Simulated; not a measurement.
# C62N defect cell: relaxing the atoms and single point, part 2 of 3

The task, for C62N defect cell: 4 runs in a chain (relaxing the atoms and single point).

DFT LDA, scalar-relativistic, plane waves, PAW. Earlier steps stand in the parts before.

## (4) Excited occupation, relaxed

It takes the final geometry of step 2.

Changes to input.yaml since step 3:

```diff
@@ -85 +85,4 @@
   xc: lda
+relax:
+  f_tol: 0.02
+  max_steps: 60
```

The run is started by

```
> dft run input.yaml --threads 4 --pin off --max-ram 8192MiB --backend cpu --events-out ev --progress --plain --runs-dir out
```

The log of the run:

```text
Warning: RAYON_NUM_THREADS=4 ignored (pool sized by the plan → 4); use --threads N
scf.n_extra_bands = 6 over 128 filled bands (N_el = 254.0): the run solves 134 bands
Engine: dft, aarch64-unknown-linux-gnu
Pseudopotentials: kind: paw
Pseudopotential: N, paw, valence charge 5, recommended cutoff 420 eV (normal), N.paw
Pseudopotential: C, paw, valence charge 4, recommended cutoff 420 eV (normal), C.paw
Functional definition: SPW92
  exchange = slater_x
  correlation = pw_c
Crystal: 63 atoms, lattice volume = 363.994 Å³
Basis set: ecut = 420 eV, 7123 PW (Γ)
Bands: 134, of which v1, the nominal top of the filled ones, is band 127 counted from 1 (126 counted from 0)
Symmetry: 2 space group operations
Space group: Cm (ITA 8), of the structure as read, at distance tolerance 7.1e-5 Å
k-points: 1
Non-local potential: N, projectors of the file, l = 0: 2, l = 1: 2, l = 2: 1
Non-local potential: C, projectors of the file, l = 0: 2, l = 1: 2, l = 2: 1
PAW form: soft (Blöchl's): semilocal exchange-correlation on the pseudo side does not see the compensation charge
PAW frozen core: N, regenerated for the run's functional, and the local potential with it (the file was generated under x = pbe(κ = 0.804, μ = 0.2195149727645171), c = pbe(β = 0.06672455060314922))
PAW frozen core: C, regenerated for the run's functional, and the local potential with it (the file was generated under x = pbe(κ = 0.804, μ = 0.2195149727645171), c = pbe(β = 0.06672455060314922))
PAW one-centre angular grid: N, 110 points (default); XC on 64 Gauss nodes
PAW one-centre angular grid: C, 110 points (default); XC on 64 Gauss nodes
Initial density: superposition of atomic densities (chi_scale 0.1, normalization cell, long waves kept (reshape's long-wave potential 0.21 eV rms))
Starting moments: Σ|m| = 2 μB on 3 of 63 sites
Initial wavefunctions: pseudopotential atomic-orbital guess
Functional: x = slater, c = lda
SCF iter   1: F=—  HF=-15432.875108 eV  |F-HF|=—  |Δ(HF+E_count)|=         —  Δρ=7.35e-2 (↑7.22e-2 ↓7.35e-2)  dr2=6.08e1  dr2_m=4.70e-1  M=2.000 μB ∫|m|=2.104 μB  β_m=0.30  ethr=3.10e-3  ⟨swp⟩=6.0  Hψ=1213  notcnv=0
preconditioner: auto → Resta (q_TF=auto, 2.569 Å⁻¹)  ε∞=6.3  [insulator: Δε(μ)=2.421 eV  Ē_g=13.478 eV  n_scr=92 (ndim 8)  ℏωp=31.0 eV  f_vac=0.000  ε∞_Penn≈6.3]
spin=Collinear: Resta preconditioning applied to the charge; magnetization (m = ρ↑ − ρ↓) channel mixes plain (no charge-response kernel on spin).
SCF iter   2: F=—  HF=-15423.472329 eV  |F-HF|=—  |Δ(HF+E_count)|=    9.40e0  Δρ=5.28e-2 (↑5.28e-2 ↓5.24e-2)  dr2=3.12e1  dr2_m=1.61e-1  M=2.000 μB ∫|m|=2.092 μB  β_m=0.30  ethr=3.10e-3  ⟨swp⟩=2.0  Hψ=492  notcnv=0
SCF iter   3: F=—  HF=-15411.962839 eV  |F-HF|=—  |Δ(HF+E_count)|=    1.15e1  Δρ=1.08e-2 (↑1.08e-2 ↓1.07e-2)  dr2=1.13e0  dr2_m=5.26e-2  M=2.000 μB ∫|m|=2.089 μB  β_m=0.30  ethr=3.10e-3  ⟨swp⟩=3.5  Hψ=594  notcnv=0
SCF iter   4: F=—  HF=-15411.739891 eV  |F-HF|=—  |Δ(HF+E_count)|=   2.23e-1  Δρ=5.49e-3 (↑5.49e-3 ↓5.43e-3)  dr2=1.55e-1  dr2_m=2.76e-2  M=2.000 μB ∫|m|=2.092 μB  β_m=0.30  ethr=4.44e-4  ⟨swp⟩=3.0  Hψ=613  notcnv=0
SCF iter   5: F=—  HF=-15411.793526 eV  |F-HF|=—  |Δ(HF+E_count)|=   5.36e-2  Δρ=3.42e-3 (↑3.07e-3 ↓3.42e-3)  dr2=3.42e-2  dr2_m=1.56e-2  M=2.000 μB ∫|m|=2.098 μB  β_m=0.30  ethr=6.11e-5  ⟨swp⟩=3.0  Hψ=464  notcnv=0
SCF iter   6: F=—  HF=-15411.816405 eV  |F-HF|=—  |Δ(HF+E_count)|=   2.29e-2  Δρ=1.73e-3 (↑1.73e-3 ↓1.72e-3)  dr2=3.43e-3  dr2_m=8.36e-3  M=2.000 μB ∫|m|=2.104 μB  β_m=0.30  ethr=1.35e-5  ⟨swp⟩=2.0  Hψ=536  notcnv=0
SCF iter   7: F=—  HF=-15411.819229 eV  |F-HF|=—  |Δ(HF+E_count)|=   2.82e-3  Δρ=1.20e-3 (↑1.18e-3 ↓1.20e-3)  dr2=3.75e-4  dr2_m=4.65e-3  M=2.000 μB ∫|m|=2.109 μB  β_m=0.30  ethr=1.35e-6  ⟨swp⟩=3.0  Hψ=538  notcnv=0
Mixer restart at iter 7: flushing history
spin-set hold released at iteration 7 (site moments contracting): the magnetisation degrees of freedom join the quasi-Newton model from the next iteration; the mixer history was flushed
SCF iter   8: F=—  HF=-15411.820960 eV  |F-HF|=—  |Δ(HF+E_count)|=   1.73e-3  Δρ=8.82e-4 (↑8.74e-4 ↓8.82e-4)  dr2=1.62e-4  dr2_m=2.54e-3  M=2.000 μB ∫|m|=2.113 μB  β_m=0.65  ethr=1.47e-7  ⟨swp⟩=3.0  Hψ=504  notcnv=0
SCF iter   9: F=—  HF=-15411.823050 eV  |F-HF|=—  |Δ(HF+E_count)|=   2.09e-3  Δρ=5.19e-5 (↑3.73e-5 ↓5.19e-5)  dr2=4.53e-6  dr2_m=5.68e-6  M=2.000 μB ∫|m|=2.126 μB  β_m=0.73  ethr=6.36e-8  ⟨swp⟩=4.0  Hψ=731  notcnv=0
iter 10 met the thresholds in force, and the SCF goes on for the forces or the stress (scf.convergence.dr2_threshold)
SCF iter  10: F=-15411.823053 eV  HF=-15411.823054 eV  |F-HF|=3.76e-7  |Δ(HF+E_count)|=   3.60e-6  Δρ=1.85e-5 (↑1.85e-5 ↓1.24e-5)  dr2=1.07e-6  dr2_m=5.36e-7  M=2.000 μB ∫|m|=2.127 μB  β_m=0.78  ethr=1.78e-9  ⟨swp⟩=4.0  Hψ=875  notcnv=0
iter 11 met the thresholds in force, and the SCF goes on for the forces or the stress (scf.convergence.dr2_threshold)
SCF iter  11: F=—  HF=-15411.823054 eV  |F-HF|=—  |Δ(HF+E_count)|=   2.34e-7  Δρ=6.66e-6 (↑3.71e-6 ↓6.66e-6)  dr2=2.01e-7  dr2_m=5.60e-8  M=2.000 μB ∫|m|=2.127 μB  β_m=0.79  ethr=4.21e-10  ⟨swp⟩=1.0  Hψ=835  notcnv=0
SCF iter  12: F=-15411.823054 eV  HF=-15411.823054 eV  |F-HF|=3.49e-10  |Δ(HF+E_count)|=   5.67e-9  Δρ=1.06e-6 (↑1.00e-6 ↓1.06e-6)  dr2=3.53e-9  dr2_m=2.54e-9  M=2.000 μB ∫|m|=2.128 μB  ethr=7.90e-11  ⟨swp⟩=1.0  Hψ=830  notcnv=0
SCF 1 converged in 12 iterations: F = -15411.823054 eV  dr2 = 3.53e-9
relax step   1: F+E_penalty+E_count = -15411.82305385 eV  Δ(F+E_penalty+E_count) = +0.000e0 eV  max|allowed force component| = 1.122e0 eV/Å  Δτ_max = 0.0000 Å  (12 SCF iters, dr2 threshold 1.00e-5 eV, accepted)
[... 14 lines left out ...]
relax step   2: F+E_penalty+E_count = -15411.93071060 eV  Δ(F+E_penalty+E_count) = -1.077e-1 eV  max|allowed force component| = 3.213e-1 eV/Å  Δτ_max = 0.0395 Å  (6 SCF iters, dr2 threshold 7.87e-5 eV, accepted)
[... 10 lines left out ...]
relax step   3: F+E_penalty+E_count = -15411.94698864 eV  Δ(F+E_penalty+E_count) = -1.628e-2 eV  max|allowed force component| = 1.135e-1 eV/Å  Δτ_max = 0.0161 Å  (6 SCF iters, dr2 threshold 6.45e-6 eV, accepted)
[... 12 lines left out ...]
relax step   4: F+E_penalty+E_count = -15411.94811327 eV  Δ(F+E_penalty+E_count) = -1.125e-3 eV  max|allowed force component| = 8.424e-2 eV/Å  Δτ_max = 0.0074 Å  (7 SCF iters, dr2 threshold 1.06e-6 eV, accepted)
[... 11 lines left out ...]
relax step   5: F+E_penalty+E_count = -15411.95016486 eV  Δ(F+E_penalty+E_count) = -2.052e-3 eV  max|allowed force component| = 3.506e-3 eV/Å  Δτ_max = 0.0029 Å  (6 SCF iters, dr2 threshold 8.85e-7 eV, accepted)
[... 7 lines left out ...]
relax step   6: F+E_penalty+E_count = -15411.95016486 eV  Δ(F+E_penalty+E_count) = -6.203e-10 eV  max|allowed force component| = 3.498e-3 eV/Å  Δτ_max = 0.0000 Å  (3 SCF iters, accepted)
the relaxation's final electronic state is not compared with the one that a single-point calculation of its input finds at the relaxed geometry: the input specifies the state by its occupations (`scf.occupations`)
SCF converged after 3 iterations
Stability not checked: this state was not tested for a lower state beside it, because a typed table of occupations, an excitation or a number of conduction electrons sets the filling, and not the rule of lowest levels first (fill_not_aufbau; see scf.lower_state_search)
Magnetization: 2.0000 μB (128.0000 up, 126.0000 down)
Absolute magnetization: 2.1339 μB (∫|ρ↑−ρ↓|, with the PAW one-centre terms)
Spin contamination: 0.0089 ħ² per cell (⟨S²⟩ above its minimum at these occupations)
Per-site moments (μB) at R_I (Å): [(0.14342492787339006, 0.6074442977127529), (0.17223879210353266, 0.6077599226152388), (0.17223879210353288, 0.6077599226152388), (0.1722387240918252, 0.607759924524343), (0.003894163328686084, 0.6130726514289273), (-0.0012714641986554837, 0.607759924524343), (-0.0012714647927717163, 0.6077599428969113), (0.002705383685623215, 0.6074442977127529), (0.0038941633286860835, 0.6130726514289273), (-0.0012714641986554711, 0.607759924524343), (-0.001271464792771752, 0.6077599428969113), (0.0027053836856231646, 0.6074442977127529), (0.0038941538223350785, 0.6130726285161612), (-0.0012714618267781546, 0.6077599226152388), (-0.0012714618267782051, 0.6077599226152388), (0.002705393211558612, 0.607445283243532), (0.006346974433532969, 0.637005365600467), (0.00634697443353297, 0.637005365600467), (0.006346975270722724, 0.6370053675502086), (0.007962331119208339, 0.6354434438214763), (0.007829102194430154, 0.6350486332332235), (0.007829078463729511, 0.6350486192207285), (0.00796233111920835, 0.6354434438214763), (0.007829102194430154, 0.6350486332332235), (0.007829078463729463, 0.6350486192207285), (0.007962334189652268, 0.6354434730247426), (0.007829102641554182, 0.635048557861822), (0.007829102641554167, 0.635048557861822), (-0.0007858029246192781, 0.635048557861822), (-0.0007858029246191671, 0.635048557861822), (-0.0007858030071184387, 0.6350486332332235), (0.02156739391368308, 0.636180702523629), (0.021567402210245376, 0.6361806547412967), (0.021567402210245338, 0.6361806547412967), (0.019718382013702015, 0.6299279760843666), (0.019718388420996363, 0.6299279720529047), (0.013467385356690571, 0.6331052943960129), (0.019718382013702, 0.6299279760843666), (0.01971838842099629, 0.6299279720529047), (0.013467385356690564, 0.6331052943960129), (0.019718373139241505, 0.6299279821922674), (0.019718373139241487, 0.6299279821922674), (0.01346727303959486, 0.6331052955120527), (0.00015646015465875206, 0.6361512113229797), (-0.0004094588297497478, 0.6360652864764688), (-0.00040945765142552984, 0.6360652737580993), (0.0008570621882593481, 0.6378922097127088), (0.00015646015465883424, 0.6361512113229797), (-0.0004094588297496466, 0.6360652864764688), (-0.0004094576514255021, 0.6360652737580993), (0.0008570621882594014, 0.6378922097127088), (0.00015645803478345463, 0.6361512287909843), (-0.00040946138091395377, 0.636065253081211), (-0.0004094613809140173, 0.636065253081211), (0.0008570664024204296, 0.6378921923043714), (0.0050725733100283445, 0.6361512113229797), (0.0036403621599435452, 0.636065253081211), (0.00364036215994351, 0.636065253081211), (0.003640374663843147, 0.6360652737580993), (0.011406707751481518, 0.6299279720529047), (0.011406714480509035, 0.6299279760843666), (0.011406714480509115, 0.6299279760843666), (0.0022929676671501922, 0.6400967659556214)]
Free energy (F): -15411.950165 eV
Harris-Foulkes:  -15411.950165 eV  (|F-HF|=2.73e-11)
Internal energy: -15411.950165 eV  (E = F + TS)
E sigma→0 (E₀):  -15411.950165 eV
Fermi energy:    15.539807 eV
--- Per-component energies (eV) ---
  E_band       = 986.424693
  E_kinetic    = 5889.878441
  E_local      = -4306.191235  (includes V_loc(G=0)·N_el)
  E_nonlocal   = 1767.464703
  E_hartree    = 971.146499
  E_xc         = -3063.160986
  E_vxc        = -3815.287361  (∫ρ·V_xc dr)
  E_paw        = -5811.113763  (= ΣΔE_a)
  E_vpaw       = -491.733562  (= ΣTr[D̂ρ^β])
  E_aug_tail   = 0.000768  (compensation charges beyond the density's cutoff)
  E_ewald      = -10863.950250
  E_core_change = 3.975659  (= ΣΔE_core)
  E_smearing   = -0.000000  (= −TS)
  E_closure    = 0.000000  (closes the sum)
  E_deformation_potential = -21.135760  (in the stress; not in F)
  Σ components = -15411.950165   (vs F -15411.950165, Δ=0.00e0)
--- Forces (eV/Å), atoms counted from 1 ---
  atom   1  N      0.00264392     0.00264392     0.00258235
  atom   2  C     -0.00128755    -0.00070968    -0.00070990
  atom   3  C     -0.00070968    -0.00128755    -0.00070990
  atom   4  C     -0.00070891    -0.00070891    -0.00128597
  atom   5  C     -0.00152880     0.00213453     0.00213345
  atom   6  C     -0.00102158     0.00127828     0.00127989
  atom   7  C     -0.00102200     0.00127730     0.00128075
  atom   8  C      0.00345365    -0.00296476    -0.00294989
  atom   9  C      0.00213453    -0.00152880     0.00213345
  atom  10  C      0.00127828    -0.00102158     0.00127989
  atom  11  C      0.00127730    -0.00102200     0.00128075
  atom  12  C     -0.00296476     0.00345365    -0.00294989
  atom  13  C      0.00213174     0.00213174    -0.00152897
  atom  14  C      0.00128089     0.00127966    -0.00102205
  atom  15  C      0.00127966     0.00128089    -0.00102205
  atom  16  C     -0.00299375    -0.00299375     0.00349778
  atom  17  C     -0.00059798     0.00054827     0.00054836
  atom  18  C      0.00054827    -0.00059798     0.00054836
  atom  19  C      0.00054836     0.00054836    -0.00059733
  atom  20  C     -0.00253169     0.00225635     0.00225199
  atom  21  C     -0.00051228    -0.00191486    -0.00130771
  atom  22  C     -0.00050267    -0.00130257    -0.00191722
  atom  23  C      0.00225635    -0.00253169     0.00225199
  atom  24  C     -0.00191486    -0.00051228    -0.00130771
  atom  25  C     -0.00130257    -0.00050267    -0.00191722
  atom  26  C      0.00225466     0.00225466    -0.00253278
  atom  27  C     -0.00191542    -0.00130602    -0.00050249
  atom  28  C     -0.00130602    -0.00191542    -0.00050249
  atom  29  C      0.00184104    -0.00263088    -0.00263158
  atom  30  C     -0.00263088     0.00184104    -0.00263158
  atom  31  C     -0.00262878    -0.00262878     0.00184135
  atom  32  C      0.00000022     0.00000022     0.00214059
  atom  33  C      0.00000129     0.00213755    -0.00000181
  atom  34  C      0.00213755     0.00000129    -0.00000181
  atom  35  C     -0.00053342     0.00287372    -0.00101859
  atom  36  C     -0.00053409    -0.00102190     0.00287568
  atom  37  C      0.00313330    -0.00220768    -0.00220721
  atom  38  C      0.00287372    -0.00053342    -0.00101859
  atom  39  C     -0.00102190    -0.00053409     0.00287568
  atom  40  C     -0.00220768     0.00313330    -0.00220721
  atom  41  C      0.00287413    -0.00101744    -0.00053039
  atom  42  C     -0.00101744     0.00287413    -0.00053039
  atom  43  C     -0.00220092    -0.00220092     0.00312951
  atom  44  C      0.00170031     0.00021358     0.00021416
  atom  45  C     -0.00035386    -0.00122277    -0.00053366
  atom  46  C     -0.00034776    -0.00053003    -0.00122853
  atom  47  C      0.00313520    -0.00038522    -0.00038640
  atom  48  C      0.00021358     0.00170031     0.00021416
  atom  49  C     -0.00122277    -0.00035386    -0.00053366
  atom  50  C     -0.00053003    -0.00034776    -0.00122853
  atom  51  C     -0.00038522     0.00313520    -0.00038640
  atom  52  C      0.00021315     0.00021315     0.00169972
  atom  53  C     -0.00122191    -0.00052867    -0.00035399
  atom  54  C     -0.00052867    -0.00122191    -0.00035399
  atom  55  C     -0.00038795    -0.00038795     0.00313379
  atom  56  C     -0.00063224    -0.00063224    -0.00063273
  atom  57  C      0.00161587     0.00142922     0.00142488
  atom  58  C      0.00142922     0.00161587     0.00142488
  atom  59  C      0.00142443     0.00142443     0.00161674
  atom  60  C      0.00020353     0.00020353    -0.00330113
  atom  61  C      0.00019464    -0.00330251     0.00019554
  atom  62  C     -0.00330251     0.00019464     0.00019554
  atom  63  C      0.00042660     0.00042660     0.00042744
  max |Σ_I F_I| component: 3.16e-6 eV/Å
--- Band table (eV) ---
  k-point 0 ↑: bands = ["-8.8181", "-7.4432", "-6.4531", "-6.4531", "-6.3041", "-6.3041", "-6.0451", "-5.1972", "-4.3132", "-4.3132", "-4.2831", "-4.2831", "-4.1688", "-4.1688", "-4.1532", "-4.0923", "-3.9850", "-3.9850", "-3.5013", "-3.0765", "-2.7532", "-2.7532", "-2.2296", "-0.7023", "-0.7023", "-0.5958", "-0.5796", "-0.3007", "-0.0218", "-0.0218", "0.1064", "0.1064", "0.1944", "0.4510", "0.6486", "0.6486", "0.8465", "0.8507", "0.8507", "0.9321", "0.9321", "0.9628", "1.2461", "1.2461", "2.8934", "3.4337", "3.4337", "3.7626", "3.9918", "3.9918", "3.9953", "4.0229", "4.0338", "4.0338", "4.1483", "4.1483", "4.1858", "4.1858", "4.2206", "4.3282", "4.3364", "4.3554", "4.3554", "4.4494", "4.4494", "4.5721", "4.6535", "4.6535", "4.7330", "4.8594", "4.8594", "4.9495", "5.0451", "5.0451", "5.0953", "5.1326", "5.1326", "5.7362", "5.7362", "5.7829", "6.3119", "6.3119", "6.4161", "6.6372", "6.7113", "6.7113", "7.3510", "7.9604", "7.9604", "8.1587", "8.2428", "8.2428", "8.3985", "8.3985", "8.4797", "8.4818", "8.5194", "8.5194", "8.5804", "8.5804", "8.5944", "8.9875", "8.9875", "9.0123", "9.3388", "9.3388", "9.5881", "9.5959", "9.5959", "9.6018", "9.6152", "9.6458", "9.6458", "9.7012", "9.7012", "9.7084", "9.8013", "9.8013", "10.0182", "10.0603", "10.0604", "10.4486", "12.0409", "12.1406", "12.1406", "13.4712", "14.9219", "14.9219", "16.8744", "16.9502", "16.9502", "17.0984", "17.1699", "17.1699"]
[... 1 line left out ...]
--- Relaxed structure (6 steps of the walk, 6 accepted, 0 SCFs on fresh bases) ---
  F+E_penalty+E_count = -15411.95016486 eV   max|allowed force component| = 3.498e-3 eV/Å
  atoms:
    - { symbol: N, position: [0.6362668765795969, 0.6362668765795969, 0.6362670082491831] }
    - { symbol: C, position: [0.6394050861393956, 0.3614367658802308, 0.36143676715624246] }
    - { symbol: C, position: [0.3614367658802308, 0.6394050861393956, 0.36143676715624246] }
    - { symbol: C, position: [0.3614367708711402, 0.3614367708711402, 0.6394050769987466] }
    - { symbol: C, position: [0.5015471043040493, 0.25115469957991515, 0.251154712481965] }
    - { symbol: C, position: [0.496831707846246, 0.2507294083569392, 0.7489198091444622] }
    - { symbol: C, position: [0.4968316978103771, 0.74891981767861, 0.2507293862447385] }
    - { symbol: C, position: [0.5040919569968134, 0.74821998568962, 0.7482199523265692] }
    - { symbol: C, position: [0.25115469957991515, 0.5015471043040493, 0.251154712481965] }
    - { symbol: C, position: [0.2507294083569392, 0.496831707846246, 0.7489198091444622] }
    - { symbol: C, position: [0.74891981767861, 0.4968316978103771, 0.2507293862447385] }
    - { symbol: C, position: [0.74821998568962, 0.5040919569968134, 0.7482199523265692] }
    - { symbol: C, position: [0.2511547032756352, 0.2511547032756352, 0.5015471182827177] }
    - { symbol: C, position: [0.2507293907590091, 0.7489198149465591, 0.4968316955355558] }
    - { symbol: C, position: [0.7489198149465591, 0.2507293907590091, 0.4968316955355558] }
    - { symbol: C, position: [0.7482200582874691, 0.7482200582874691, 0.5040918292962473] }
    - { symbol: C, position: [0.12631873013266925, 0.6241618245816708, 0.6241618238810956] }
    - { symbol: C, position: [0.6241618245816708, 0.12631873013266925, 0.6241618238810956] }
    - { symbol: C, position: [0.6241618288062472, 0.6241618288062472, 0.12631872225193616] }
    - { symbol: C, position: [0.12592220706966678, 0.3759352774599043, 0.3759352992744059] }
    - { symbol: C, position: [0.6232443137122833, 0.3767941344731447, 0.8732298094704108] }
    - { symbol: C, position: [0.6232442776811361, 0.8732298011692425, 0.3767941240605979] }
    - { symbol: C, position: [0.3759352774599043, 0.12592220706966678, 0.3759352992744059] }
    - { symbol: C, position: [0.3767941344731447, 0.6232443137122833, 0.8732298094704108] }
    - { symbol: C, position: [0.8732298011692425, 0.6232442776811361, 0.3767941240605979] }
    - { symbol: C, position: [0.3759352885983022, 0.3759352885983022, 0.1259222151580641] }
    - { symbol: C, position: [0.376794139428743, 0.8732298040936836, 0.6232442674868122] }
    - { symbol: C, position: [0.8732298040936836, 0.376794139428743, 0.6232442674868122] }
    - { symbol: C, position: [0.00020309866628209915, 0.4999183732028183, 0.4999183771438335] }
    - { symbol: C, position: [0.4999183732028183, 0.00020309866628209915, 0.4999183771438335] }
    - { symbol: C, position: [0.49991837755281543, 0.49991837755281543, 0.00020309397582715826] }
    - { symbol: C, position: [0.12393904876612138, 0.12393904876612138, 0.6249673343900956] }
    - { symbol: C, position: [0.12393905243251314, 0.6249673311373796, 0.12393907706033402] }
    - { symbol: C, position: [0.6249673311373796, 0.12393905243251314, 0.12393907706033402] }
    - { symbol: C, position: [0.12343389535021125, 0.3760609114957347, 0.8768245340374349] }
    - { symbol: C, position: [0.12343387770721599, 0.8768245363743113, 0.37606090353401456] }
    - { symbol: C, position: [0.6256087543850467, 0.8761163325260611, 0.8761163199972195] }
    - { symbol: C, position: [0.3760609114957347, 0.12343389535021125, 0.8768245340374349] }
    - { symbol: C, position: [0.8768245363743113, 0.12343387770721599, 0.37606090353401456] }
    - { symbol: C, position: [0.8761163325260611, 0.6256087543850467, 0.8761163199972195] }
    - { symbol: C, position: [0.37606090042324447, 0.8768245313326674, 0.12343387579195854] }
    - { symbol: C, position: [0.8768245313326674, 0.37606090042324447, 0.12343387579195854] }
    - { symbol: C, position: [0.8761162930931977, 0.8761162930931977, 0.6256087548272253] }
    - { symbol: C, position: [0.0006487068097808815, 0.2503107321845761, 0.25031073634952106] }
    - { symbol: C, position: [-0.0012309179493006335, 0.25108987656158743, 0.7499203126796872] }
    - { symbol: C, position: [-0.001230928814382283, 0.7499202938929228, 0.25108988772919455] }
    - { symbol: C, position: [0.0011241041101309704, 0.7496755389466998, 0.7496755524555156] }
    - { symbol: C, position: [0.2503107321845761, 0.0006487068097808817, 0.25031073634952106] }
    - { symbol: C, position: [0.25108987656158743, -0.0012309179493006335, 0.7499203126796872] }
    - { symbol: C, position: [0.7499202938929228, -0.001230928814382283, 0.25108988772919455] }
    - { symbol: C, position: [0.7496755389466998, 0.0011241041101309704, 0.7496755524555156] }
    - { symbol: C, position: [0.25031074397802916, 0.25031074397802916, 0.0006487089688509848] }
    - { symbol: C, position: [0.2510898657789927, 0.7499202941341857, -0.0012309058837262198] }
    - { symbol: C, position: [0.7499202941341857, 0.2510898657789927, -0.0012309058837262198] }
    - { symbol: C, position: [0.7496755613787582, 0.7496755613787582, 0.0011241057645190258] }
    - { symbol: C, position: [0.12586477768158708, 0.12586477768158708, 0.12586477421448286] }
    - { symbol: C, position: [0.125883408150539, 0.874862352200928, 0.8748623719350227] }
    - { symbol: C, position: [0.874862352200928, 0.125883408150539, 0.8748623719350227] }
    - { symbol: C, position: [0.8748623699365932, 0.8748623699365932, 0.1258834152155664] }
    - { symbol: C, position: [-0.0005885587349314381, -0.0005885587349314381, 0.4998964223026866] }
    - { symbol: C, position: [-0.0005885256469878878, 0.4998964177114573, -0.0005885303770229721] }
    - { symbol: C, position: [0.4998964177114573, -0.0005885256469878878, -0.0005885303770229721] }
    - { symbol: C, position: [0.00027110073491308886, 0.00027110073491308886, 0.00027110137216571214] }
```

Wall time 17 s (4 threads of Arm Neoverse V1, shared host); peak memory 0.58 GiB.

The steps of the relaxation:

```csv
step,E - E(step 1) (eV/cell),largest force component (eV/Å)
1,0.0000,1.1222
2,-0.1077,0.3213
3,-0.1239,0.1135
4,-0.1251,0.0842
5,-0.1271,0.0035
6,-0.1271,0.0035
```

Step 1 is the start.

[end of part 2 of 3]
